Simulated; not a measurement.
**SbOs3Rh: one candidate structure**

Where does SbOs3Rh go from the start given, cubic perovskite type (Pm-3m, No. 221)?

Computed with an electronic-structure code (DFT PBE, scalar-relativistic, plane waves, PAW, unless a step's input says otherwise).

### 1 The starting structure

The structure is cubic, space group Pm-3m (No. 221). Conventional cell: a = 4.244 Å, b = 4.244 Å, c = 4.244 Å, α = 90.00°, β = 90.00°, γ = 90.00°. Around Sb (site symmetry m-3m) lie 6 Os at 2.12 Å. Os (site symmetry 4/mmm) has 2 Sb at 2.12 Å in its first shell of neighbours. Rh (site symmetry m-3m) is surrounded by 12 Os at 3.00 Å.

Structure file:

```xyz
5
Lattice="4.2439 0.0000 0.0000 0.0000 4.2439 0.0000 0.0000 0.0000 4.2439" Properties=species:S:1:pos:R:3 pbc="T T T"
Sb    2.1220    2.1220    2.1220
Os    0.0000    2.1220    2.1220
Os    2.1220    0.0000    2.1220
Os    2.1220    2.1220    0.0000
Rh    0.0000    0.0000    0.0000
```

### 2 A first look at the start

Input file input.yaml:

```yaml
crystal:
  lattice:
    - [4.2439215092, 0.0, 0.0]
    - [0.0, 4.2439215092, 0.0]
    - [0.0, 0.0, 4.2439215092]
  atoms:
    - { symbol: Sb, position: [0.5, 0.5, 0.5] }
    - { symbol: Os, position: [0.0, 0.5, 0.5] }
    - { symbol: Os, position: [0.5, 0.0, 0.5] }
    - { symbol: Os, position: [0.5, 0.5, 0.0] }
    - { symbol: Rh, position: [0.0, 0.0, 0.0] }
basis:
  ecutwfc: 420
kpoints:
  mp_grid: { grid: [4, 4, 4] }
hamiltonian:
  xc: pbe
scf:
  occupations: { method: gaussian, width: 0.1 }
  lower_state_search: "off"
output:
  forces: true
  stress: true
  eigenvalues: true
```

Started as:

```sh
$ dft run input.yaml --threads 1 --pin off --max-ram 2560MiB --backend cpu --events-out ev --progress --plain --runs-dir out
```

The program printed (excerpt; [...] marks lines left out):

```text
[...]
SCF converged after 7 iterations
Free energy (F): -47019.855030 eV
[...]
E sigma→0 (E₀):  -47019.835042 eV
Entropy (-TS):   -0.039975 eV (-7.995 meV/atom)
Fermi energy:    22.008222 eV
[...]
--- Forces (eV/Å), atoms counted from 1 ---
  atom   1  Sb     0.00000000    -0.00000000    -0.00000000
  atom   2  Os     0.00000000     0.00000000    -0.00000000
  atom   3  Os     0.00000000    -0.00000000     0.00000000
  atom   4  Os     0.00000000    -0.00000000    -0.00000000
  atom   5  Rh     0.00000000    -0.00000000    -0.00000000
[...]
--- Stress (GPa, compression-positive) ---
      103.582361       0.000000       0.000000
        0.000000     103.582361       0.000000
        0.000000       0.000000     103.582361
  P = ⅓ Tr σ = 103.5824 GPa (1035.824 kbar)
--- Band table (eV; the first three rows and the last of 10) ---
[...]
```

Run time: 1.9 s. Hardware: 1 thread of Arm Neoverse V2, shared host; peak memory 0.35 GiB.

The probe gives pressure 103.6 GPa, largest force 0.00 eV/Å, gap on this mesh none (metal). Stress or forces are large, so a loose relaxation on a coarse mesh comes first.

### 3 Coarse relaxation

input.yaml, as its differences from that of step 2:

```diff
@@ -24 +24,6 @@
   eigenvalues: true
+relax:
+  adjacent_minimum: "off"
+  f_tol: 0.04
+  max_steps: 70
+  cell: { stress_tol: 0.4 }
```

Started as:

```sh
$ dft run input.yaml --threads 1 --pin off --max-ram 2560MiB --backend cpu --events-out ev --progress --plain --runs-dir out
```

The program printed:

```text
Warning: RAYON_NUM_THREADS=1 ignored (pool sized by the plan → 1); use --threads N
Engine: dft, aarch64-unknown-linux-gnu
Pseudopotentials: kind: paw
Pseudopotential: Sb, paw, valence charge 15, recommended cutoff 420 eV (normal), Sb.paw
Pseudopotential: Os, paw, valence charge 16, recommended cutoff 420 eV (normal), Os.paw
Pseudopotential: Rh, paw, valence charge 17, recommended cutoff 420 eV (normal), Rh.paw
Functional definition: PBE
  parameter kappa = 0.804
  parameter beta = 0.06672455060314922
  exchange = pbe_x(kappa = kappa, mu = beta*pi^2/3)
  correlation = pbe_c(beta = beta)
Crystal: 5 atoms, lattice volume = 76.437 Å³
Basis set: ecut = 420 eV, 1503 PW (Γ), exchange–correlation on 60×60×60 points (8 copies of the dense FFT grid, shifted against one another)
Bands: 48, of which v1, the nominal top of the filled ones, is band 40 counted from 1 (39 counted from 0)
Symmetry: 48 space group operations
Space group: Pm-3m (ITA 221), of the structure as read, at distance tolerance 4.2e-5 Å
k-points: 10 of 64
Non-local potential: Sb, projectors of the file, l = 0: 2, l = 1: 2, l = 2: 2, l = 3: 2
Non-local potential: Os, projectors of the file, l = 0: 3, l = 1: 2, l = 2: 2, l = 3: 1
Non-local potential: Rh, projectors of the file, l = 0: 3, l = 1: 2, l = 2: 2, l = 3: 1
PAW form: soft (Blöchl's): semilocal exchange-correlation on the pseudo side does not see the compensation charge
PAW one-centre angular grid: Sb, 590 points (default); XC on 64 Gauss nodes
PAW one-centre angular grid: Os, 590 points (default); XC on 64 Gauss nodes
PAW one-centre angular grid: Rh, 590 points (default); XC on 64 Gauss nodes
Initial density: superposition of atomic densities (neutral atoms: chi_scale 0, normalization atom), corrected by the library's trained network
Initial wavefunctions: pseudopotential atomic-orbital guess
Functional: x = pbe(κ = 0.804, μ = 0.2195149727645171), c = pbe(β = 0.06672455060314922)
SCF iter   1: F=—  HF=-47019.885000 eV  |F-HF|=—  |Δ(HF+E_count)|=         —  Δρ=1.27e-2  dr2=1.06e-1  ethr=1.77e-3  ⟨swp⟩=5.9  Hψ=1800  notcnv=0
preconditioner: auto → Kerker (q_TF=auto, 2.749 Å⁻¹)  [metal: Δε(μ)=0.047 eV  Ē_g=6.795 eV  σ=0.100 eV  W_gap=0.26  n_scr=26 (ndim 8)  ℏωp=26.2 eV  f_vac=0.000  D(μ)=7.51/eV (n_scr^D=92)]
SCF iter   2: F=—  HF=-47019.863920 eV  |F-HF|=—  |Δ(HF+E_count)|=   2.11e-2  Δρ=6.25e-3  dr2=3.80e-2  ethr=1.33e-4  ⟨swp⟩=1.1  Hψ=561  notcnv=0
SCF iter   3: F=—  HF=-47019.856010 eV  |F-HF|=—  |Δ(HF+E_count)|=   7.91e-3  Δρ=1.65e-3  dr2=5.60e-3  ethr=4.75e-5  ⟨swp⟩=2.2  Hψ=638  notcnv=0
SCF iter   4: F=—  HF=-47019.855123 eV  |F-HF|=—  |Δ(HF+E_count)|=   8.87e-4  Δρ=3.08e-4  dr2=1.93e-4  ethr=7.00e-6  ⟨swp⟩=2.0  Hψ=567  notcnv=0
SCF iter   5: F=—  HF=-47019.855092 eV  |F-HF|=—  |Δ(HF+E_count)|=   3.16e-5  Δρ=1.04e-4  dr2=7.64e-6  ethr=2.42e-7  ⟨swp⟩=2.0  Hψ=646  notcnv=0
SCF iter   6: F=—  HF=-47019.855030 eV  |F-HF|=—  |Δ(HF+E_count)|=   6.22e-5  Δρ=2.66e-5  dr2=4.18e-7  ethr=9.56e-9  ⟨swp⟩=2.2  Hψ=641  notcnv=0
SCF iter   7: F=-47019.855030 eV  HF=-47019.855030 eV  |F-HF|=6.26e-9  |Δ(HF+E_count)|=   1.14e-7  Δρ=7.04e-6  dr2=2.72e-8  ethr=1.25e-10  ⟨swp⟩=9.4  Hψ=1874  notcnv=0
SCF 1 converged in 7 iterations: F = -47019.855030 eV  dr2 = 2.72e-8
relax step   1: F+E_penalty+E_count = -47019.85502972 eV  Δ(F+E_penalty+E_count) = +0.000e0 eV  max|allowed force component| = 7.478e-29 eV/Å  Δτ_max = 0.0000 Å  P = +103.582 GPa  Ω = 76.437 Å³  (7 SCF iters, dr2 threshold 1.00e-7 eV, accepted)
Crystal: 5 atoms, lattice volume = 88.169 Å³
Basis set: ecut = 420 eV, 1743 PW (Γ), exchange–correlation on 60×60×60 points (8 copies of the dense FFT grid, shifted against one another)
Initial density: handed on by an earlier stage of this run
Initial wavefunctions: those handed on with the density
SCF iter   1: F=—  HF=-47025.309190 eV  |F-HF|=—  |Δ(HF+E_count)|=         —  Δρ=4.74e-2  dr2=4.67e0  ethr=3.10e-3  ⟨swp⟩=6.6  Hψ=1858  notcnv=0
preconditioner: auto → Kerker (q_TF=auto, 2.684 Å⁻¹)  [metal: Δε(μ)=0.066 eV  Ē_g=5.810 eV  σ=0.100 eV  W_gap=0.35  n_scr=26 (ndim 8)  ℏωp=24.4 eV  f_vac=0.000  D(μ)=6.05/eV (n_scr^D=80)]
SCF iter   2: F=—  HF=-47025.040769 eV  |F-HF|=—  |Δ(HF+E_count)|=   2.68e-1  Δρ=1.96e-2  dr2=9.70e-1  ethr=3.10e-3  ⟨swp⟩=1.9  Hψ=581  notcnv=0  defer=5
SCF iter   3: F=—  HF=-47024.966666 eV  |F-HF|=—  |Δ(HF+E_count)|=   7.41e-2  Δρ=4.44e-3  dr2=2.19e-2  ethr=1.21e-3  ⟨swp⟩=1.6  Hψ=469  notcnv=0  defer=17
SCF iter   4: F=—  HF=-47024.962054 eV  |F-HF|=—  |Δ(HF+E_count)|=   4.61e-3  Δρ=3.63e-3  dr2=2.54e-2  ethr=2.74e-5  ⟨swp⟩=2.0  Hψ=788  notcnv=0  defer=18
SCF iter   5: F=—  HF=-47024.960381 eV  |F-HF|=—  |Δ(HF+E_count)|=   1.67e-3  Δρ=5.23e-4  dr2=3.24e-4  ethr=2.74e-5  ⟨swp⟩=1.1  Hψ=463  notcnv=0  defer=18
SCF iter   6: F=—  HF=-47024.960213 eV  |F-HF|=—  |Δ(HF+E_count)|=   1.68e-4  Δρ=1.59e-4  dr2=3.26e-5  ethr=4.05e-7  ⟨swp⟩=2.0  Hψ=649  notcnv=0  defer=18
SCF iter   7: F=—  HF=-47024.960212 eV  |F-HF|=—  |Δ(HF+E_count)|=   1.46e-6  Δρ=3.99e-5  dr2=2.24e-6  ethr=4.08e-8  ⟨swp⟩=1.1  Hψ=468  notcnv=0  defer=18
SCF iter   8: F=-47024.960212 eV  HF=-47024.960212 eV  |F-HF|=3.06e-8  |Δ(HF+E_count)|=   7.47e-8  Δρ=1.09e-5  dr2=1.06e-7  ethr=6.25e-10  ⟨swp⟩=10.4  Hψ=1879  notcnv=0
SCF 2 converged in 8 iterations: F = -47024.960212 eV  dr2 = 1.06e-7
relax step   2: F+E_penalty+E_count = -47024.96021176 eV  Δ(F+E_penalty+E_count) = -5.105e0 eV  max|allowed force component| = 1.988e-29 eV/Å  Δτ_max = 0.0000 Å  P = +42.887 GPa  Ω = 88.169 Å³  energy of the carried Pulay correction = -1.266e-2 eV  (8 SCF iters, dr2 threshold 5.00e-7 eV, accepted)
Crystal: 5 atoms, lattice volume = 98.856 Å³
Basis set: ecut = 420 eV, 1935 PW (Γ), exchange–correlation on 60×60×60 points (8 copies of the dense FFT grid, shifted against one another)
SCF iter   1: F=—  HF=-47026.931666 eV  |F-HF|=—  |Δ(HF+E_count)|=         —  Δρ=3.66e-2  dr2=3.16e0  ethr=3.10e-3  ⟨swp⟩=5.5  Hψ=1526  notcnv=0
preconditioner: auto → Kerker (q_TF=auto, 2.634 Å⁻¹)  [metal: Δε(μ)=0.099 eV  Ē_g=5.091 eV  σ=0.100 eV  W_gap=0.43  n_scr=26 (ndim 8)  ℏωp=23.0 eV  f_vac=0.000  D(μ)=7.80/eV (n_scr^D=80)]
SCF iter   2: F=—  HF=-47026.777498 eV  |F-HF|=—  |Δ(HF+E_count)|=   1.54e-1  Δρ=1.55e-2  dr2=6.69e-1  ethr=3.10e-3  ⟨swp⟩=1.3  Hψ=565  notcnv=0
SCF iter   3: F=—  HF=-47026.734694 eV  |F-HF|=—  |Δ(HF+E_count)|=   4.28e-2  Δρ=3.13e-3  dr2=1.06e-2  ethr=8.36e-4  ⟨swp⟩=1.1  Hψ=466  notcnv=0  defer=7
SCF iter   4: F=—  HF=-47026.733145 eV  |F-HF|=—  |Δ(HF+E_count)|=   1.55e-3  Δρ=2.18e-3  dr2=1.13e-2  ethr=1.33e-5  ⟨swp⟩=2.0  Hψ=842  notcnv=0  defer=9
SCF iter   5: F=—  HF=-47026.732453 eV  |F-HF|=—  |Δ(HF+E_count)|=   6.92e-4  Δρ=2.42e-4  dr2=1.58e-4  ethr=1.33e-5  ⟨swp⟩=1.1  Hψ=465  notcnv=0  defer=9
SCF iter   6: F=—  HF=-47026.732399 eV  |F-HF|=—  |Δ(HF+E_count)|=   5.40e-5  Δρ=1.43e-4  dr2=3.33e-5  ethr=1.97e-7  ⟨swp⟩=2.0  Hψ=598  notcnv=0  defer=9
SCF iter   7: F=—  HF=-47026.732398 eV  |F-HF|=—  |Δ(HF+E_count)|=   1.16e-6  Δρ=2.28e-5  dr2=5.98e-7  ethr=4.17e-8  ⟨swp⟩=1.0  Hψ=464  notcnv=0  defer=9
SCF iter   8: F=-47026.732398 eV  HF=-47026.732398 eV  |F-HF|=1.38e-8  |Δ(HF+E_count)|=   1.37e-8  Δρ=6.44e-6  dr2=4.94e-8  ethr=6.25e-10  ⟨swp⟩=9.5  Hψ=1784  notcnv=0
SCF 3 converged in 8 iterations: F = -47026.732398 eV  dr2 = 4.94e-8
relax step   3: F+E_penalty+E_count = -47026.73239765 eV  Δ(F+E_penalty+E_count) = -1.772e0 eV  max|allowed force component| = 1.367e-29 eV/Å  Δτ_max = 0.0000 Å  P = +13.316 GPa  Ω = 98.856 Å³  energy of the carried Pulay correction = -2.272e-2 eV  (8 SCF iters, dr2 threshold 5.00e-7 eV, accepted)
[... 12 lines left out ...]
relax step   4: F+E_penalty+E_count = -47027.01470946 eV  Δ(F+E_penalty+E_count) = -2.823e-1 eV  max|allowed force component| = 4.291e-29 eV/Å  Δτ_max = 0.0000 Å  P = -1.108 GPa  Ω = 106.994 Å³  energy of the carried Pulay correction = -2.962e-2 eV  (7 SCF iters, dr2 threshold 5.00e-7 eV, accepted)
[... 11 lines left out ...]
relax step   5: F+E_penalty+E_count = -47027.01786793 eV  Δ(F+E_penalty+E_count) = -3.158e-3 eV  max|allowed force component| = 1.830e-29 eV/Å  Δτ_max = 0.0000 Å  P = +0.052 GPa  Ω = 106.228 Å³  energy of the carried Pulay correction = -2.899e-2 eV  (6 SCF iters, dr2 threshold 5.00e-7 eV, accepted)
[... 11 lines left out ...]
relax step   6: F+E_penalty+E_count = -47027.11614294 eV  Δ(F+E_penalty+E_count) = -9.828e-2 eV  max|allowed force component| = 1.452e-29 eV/Å  Δτ_max = 0.0000 Å  P = +1.828 GPa  Ω = 106.228 Å³  stress off target by 1.83e0 GPa  SCF on the basis re-selected at this cell (its energy is not comparable with the rows above)  (6 SCF iters)
[... 12 lines left out ...]
relax step   7: F+E_penalty+E_count = -47027.12345725 eV  Δ(F+E_penalty+E_count) = -7.314e-3 eV  max|allowed force component| = 7.489e-29 eV/Å  Δτ_max = 0.0000 Å  P = +0.277 GPa  Ω = 107.431 Å³  energy of the carried Pulay correction = -5.269e-4 eV  (6 SCF iters, dr2 threshold 5.00e-7 eV, accepted)
iter 1 solved again at ethr=1.49e-7 eV; its pass at ethr=3.10e-3 eV (dr2=1.19e-4 eV) is discarded
SCF iter   1: F=—  HF=-47027.123419 eV  |F-HF|=—  |Δ(HF+E_count)|=         —  Δρ=2.75e-4  dr2=1.75e-6  ethr=1.49e-7  ⟨swp⟩=3.4  Hψ=2952  notcnv=0
preconditioner: auto → Kerker (q_TF=auto, 2.597 Å⁻¹)  [metal: Δε(μ)=0.028 eV  Ē_g=4.587 eV  σ=0.100 eV  W_gap=0.16  n_scr=26 (ndim 8)  ℏωp=22.1 eV  f_vac=0.000  D(μ)=9.01/eV (n_scr^D=92)]
SCF iter   2: F=—  HF=-47027.123686 eV  |F-HF|=—  |Δ(HF+E_count)|=   2.68e-4  Δρ=1.39e-4  dr2=4.44e-7  ethr=2.19e-9  ⟨swp⟩=2.2  Hψ=707  notcnv=0
SCF iter   3: F=—  HF=-47027.123808 eV  |F-HF|=—  |Δ(HF+E_count)|=   1.21e-4  Δρ=2.33e-6  dr2=1.90e-9  ethr=4.00e-12  ⟨swp⟩=5.5  Hψ=2202  notcnv=0
iter 4 did not close the SCF: its close was put off for the readings that it lacked (scf_convergence_deferred on its scf_iter line)
SCF iter   4: F=-47027.123808 eV  HF=-47027.123808 eV  |F-HF|=3.64e-11  |Δ(HF+E_count)|=   1.97e-8  Δρ=6.50e-7  dr2=6.41e-10  ethr=2.37e-12  ⟨swp⟩=2.0  Hψ=520  notcnv=0
iter 5 did not close the SCF: its close was put off for the readings that it lacked (scf_convergence_deferred on its scf_iter line)
SCF iter   5: F=-47027.123808 eV  HF=-47027.123808 eV  |F-HF|=3.64e-11  |Δ(HF+E_count)|=  8.73e-11  Δρ=2.33e-7  dr2=1.01e-10  ethr=1.00e-12  ⟨swp⟩=1.1  Hψ=482  notcnv=0
SCF iter   6: F=-47027.123808 eV  HF=-47027.123808 eV  |F-HF|=7.28e-12  |Δ(HF+E_count)|=  7.28e-12  Δρ=8.80e-8  dr2=9.37e-12  ethr=1.00e-12  ⟨swp⟩=2.3  Hψ=1220  notcnv=0
SCF 8 converged in 6 iterations: F = -47027.123808 eV  dr2 = 9.37e-12
relax step   8: F+E_penalty+E_count = -47027.12380775 eV  Δ(F+E_penalty+E_count) = -3.505e-4 eV  max|allowed force component| = 1.696e-28 eV/Å  Δτ_max = 0.0000 Å  P = +0.270 GPa  Ω = 107.431 Å³  stress off target by 2.70e-1 GPa  SCF on the basis re-selected at this cell (its energy is not comparable with the rows above)  (6 SCF iters)
basis re-selected at this cell: Δ(F+E_penalty+E_count) = -3.505e-4 eV, ΔP = -0.007 GPa vs the last step (what re-selecting the basis moved, of the pressure what is left beyond the Pulay correction that the steps carried, after the strain that the cell walked since its last selection, with what the two solves' SCF thresholds leave and, on support functions, any second-order correction that the steps lacked; it is no measure of the basis error at this ecutwfc). This SCF's stress stands 2.70e-1 GPa from its target on what of the cell is left free (relax.cell.stress_tol is 4.00e-1 GPa) and its largest allowed force component is 1.70e-28 eV/Å (relax.f_tol is 4.00e-2 eV/Å): within both
SCF converged after 6 iterations
Free energy (F): -47027.123808 eV
Harris-Foulkes:  -47027.123808 eV  (|F-HF|=7.28e-12)
Internal energy: -47027.078770 eV  (E = F + TS)
E sigma→0 (E₀):  -47027.101289 eV
Entropy (-TS):   -0.045038 eV (-9.008 meV/atom)
Fermi energy:    14.157815 eV
--- Per-component energies (eV) ---
  E_band       = -1009.234255
  E_kinetic    = 2473.989196
  E_local      = -7881.854751  (includes V_loc(G=0)·N_el)
  E_nonlocal   = 720.910285
  E_hartree    = 3149.725094
  E_xc         = -1151.021176
  E_vxc        = -1213.772543  (∫ρ·V_xc dr)
  E_paw        = -35206.248313  (= ΣΔE_a)
  E_vpaw       = -1407.957486  (= ΣTr[D̂ρ^β])
  E_aug_tail   = 0.000692  (compensation charges beyond the density's cutoff)
  E_ewald      = -9132.579797
  E_smearing   = -0.045038  (= −TS)
  E_closure    = 0.000000  (closes the sum)
  Σ components = -47027.123808   (vs F -47027.123808, Δ=0.00e0)
--- Forces (eV/Å), atoms counted from 1 ---
  atom   1  Sb    -0.00000000    -0.00000000     0.00000000
  atom   2  Os    -0.00000000    -0.00000000    -0.00000000
  atom   3  Os    -0.00000000     0.00000000     0.00000000
  atom   4  Os     0.00000000    -0.00000000     0.00000000
  atom   5  Rh    -0.00000000     0.00000000     0.00000000
  max |Σ_I F_I| component: 2.46e-28 eV/Å
--- Stress (GPa, compression-positive) ---
        0.270146       0.000000       0.000000
        0.000000       0.270146      -0.000000
        0.000000      -0.000000       0.270146
  P = ⅓ Tr σ = 0.2701 GPa (2.701 kbar)
--- Band table (eV; the first three rows and the last of 10) ---
  k-point 0: bands = ["-71.4079", "-71.4036", "-71.4036", "-63.3311", "-31.2114", "-31.2114", "-31.2114", "-31.0598", "-31.0598", "-31.0598", "-30.8186", "-30.8186", "-30.8186", "-30.8170", "-30.8170", "-30.8170", "-14.9758", "-14.9758", "-14.7479", "-14.7479", "-14.7479", "1.4842", "9.5395", "10.7971", "10.7971", "10.7971", "11.1662", "11.1662", "11.9894", "11.9894", "11.9894", "12.6833", "12.6833", "12.6833", "13.0925", "13.0925", "14.1460", "14.1460", "14.5897", "14.5897", "14.5897", "14.6917", "14.6917", "14.6917", "14.8562", "17.7746", "17.7746", "19.3310"]
  k-point 1: bands = ["-71.4073", "-71.4040", "-71.4036", "-63.3311", "-31.2109", "-31.2109", "-31.2107", "-31.0721", "-31.0584", "-31.0584", "-30.8227", "-30.8199", "-30.8199", "-30.8180", "-30.8180", "-30.8171", "-14.9758", "-14.9198", "-14.7478", "-14.7431", "-14.7431", "1.8501", "9.2194", "10.1549", "10.5621", "10.5621", "10.9306", "11.4217", "11.5155", "11.8784", "11.8784", "12.4769", "12.8898", "12.8898", "13.1447", "13.4869", "13.9400", "14.0695", "14.2099", "14.2099", "14.4914", "14.5904", "14.6834", "15.1591", "15.1591", "17.3678", "18.4411", "18.7062"]
  k-point 2: bands = ["-71.4065", "-71.4045", "-71.4036", "-63.3311", "-31.2104", "-31.2104", "-31.2099", "-31.0846", "-31.0571", "-31.0571", "-30.8266", "-30.8216", "-30.8216", "-30.8185", "-30.8185", "-30.8173", "-14.9757", "-14.8636", "-14.7478", "-14.7383", "-14.7383", "2.3294", "7.7884", "10.3441", "10.3441", "11.0146", "11.0349", "11.1079", "11.8368", "11.8368", "12.0389", "12.2283", "13.0850", "13.1995", "13.3036", "13.3036", "13.5136", "13.5446", "13.5446", "13.7822", "14.1125", "14.5910", "14.6763", "15.7144", "15.7144", "17.0642", "18.2948", "19.0298"]
  k-point 9: bands = ["-71.4045", "-71.4045", "-71.4045", "-63.3311", "-31.2121", "-31.2121", "-31.2121", "-31.1443", "-31.0547", "-31.0547", "-30.8499", "-30.8499", "-30.8499", "-30.7931", "-30.7931", "-30.7931", "-14.8043", "-14.8043", "-14.7288", "-14.7288", "-14.7288", "4.5724", "7.2130", "7.2130", "7.2130", "11.0398", "11.6712", "11.6712", "11.6712", "12.3402", "12.3402", "12.3402", "12.9567", "12.9567", "13.8894", "13.8894", "13.8894", "14.4391", "14.4391", "14.4391", "14.5648", "14.5648", "14.5648", "14.6069", "14.6069", "16.2972", "16.2972", "16.2972"]
--- Relaxed structure (6 steps of the walk, 6 accepted, 2 SCFs on fresh bases) ---
  F+E_penalty+E_count = -47027.12380775 eV   max|allowed force component| = 1.696e-28 eV/Å   (the final SCF, on the basis selected at the relaxed cell)
  cell:  # Å, volume = 107.4314 Å³
    - [4.753830887791951, -7.220732658683082e-33, 1.765435782354966e-33]
    - [-5.16640738467003e-33, 4.753830887791951, 0.0]
    - [6.901248967387596e-33, 0.0, 4.753830887791951]
  atoms:
    - { symbol: Sb, position: [0.49999999999999994, 0.49999999999999994, 0.49999999999999994] }
    - { symbol: Os, position: [-1.1227046554132555e-36, 0.49999999999999994, 0.49999999999999994] }
    - { symbol: Os, position: [0.49999999999999994, 1.2999738115550499e-37, 0.49999999999999994] }
    - { symbol: Os, position: [0.49999999999999994, 0.49999999999999994, 2.3635887478369664e-38] }
    - { symbol: Rh, position: [1.4920153973889657e-36, -2.8363064977825797e-37, 2.009050435799142e-37] }
```

It took 19 s on 1 thread of Arm Neoverse V2, shared host; peak memory 0.4 GiB.

The steps of the relaxation:

| step | E - E(step 1) (eV/cell) | largest force component (eV/Å) | pressure (GPa) | volume (Å³) |
| --- | --- | --- | --- | --- |
| 1 | 0.0000 | 0.0000 | 103.58 | 76.44 |
| 2 | -5.1052 | 0.0000 | 42.89 | 88.17 |
| 3 | -6.8774 | 0.0000 | 13.32 | 98.86 |
| 4 | -7.1597 | 0.0000 | -1.11 | 106.99 |
| 5 | -7.1628 | 0.0000 | 0.05 | 106.23 |
| 6 | -7.2611 | 0.0000 | 1.83 | 106.23 |
| 7 | -7.2684 | 0.0000 | 0.28 | 107.43 |
| 8 | -7.2688 | 0.0000 | 0.27 | 107.43 |

Step 1 is the start. Steps 6, 8 each repeat the geometry before them on a plane-wave basis chosen anew, so the energy can jump there without any move.

|  | before | after | change |
| --- | --- | --- | --- |
| a (Å) | 4.244 | 4.754 | +12.0 % |
| b (Å) | 4.244 | 4.754 | +12.0 % |
| c (Å) | 4.244 | 4.754 | +12.0 % |
| volume (Å³/atom) | 15.29 | 21.49 | +40.5 % |
| shortest distance (Å) | 2.122 | 2.377 | +12.0 % |
| space group (0.01 Å) | Pm-3m | Pm-3m | same |

The run keeps the 48 symmetry operations of the start, so it could not have lowered the symmetry.

[end of part 1 of 2]
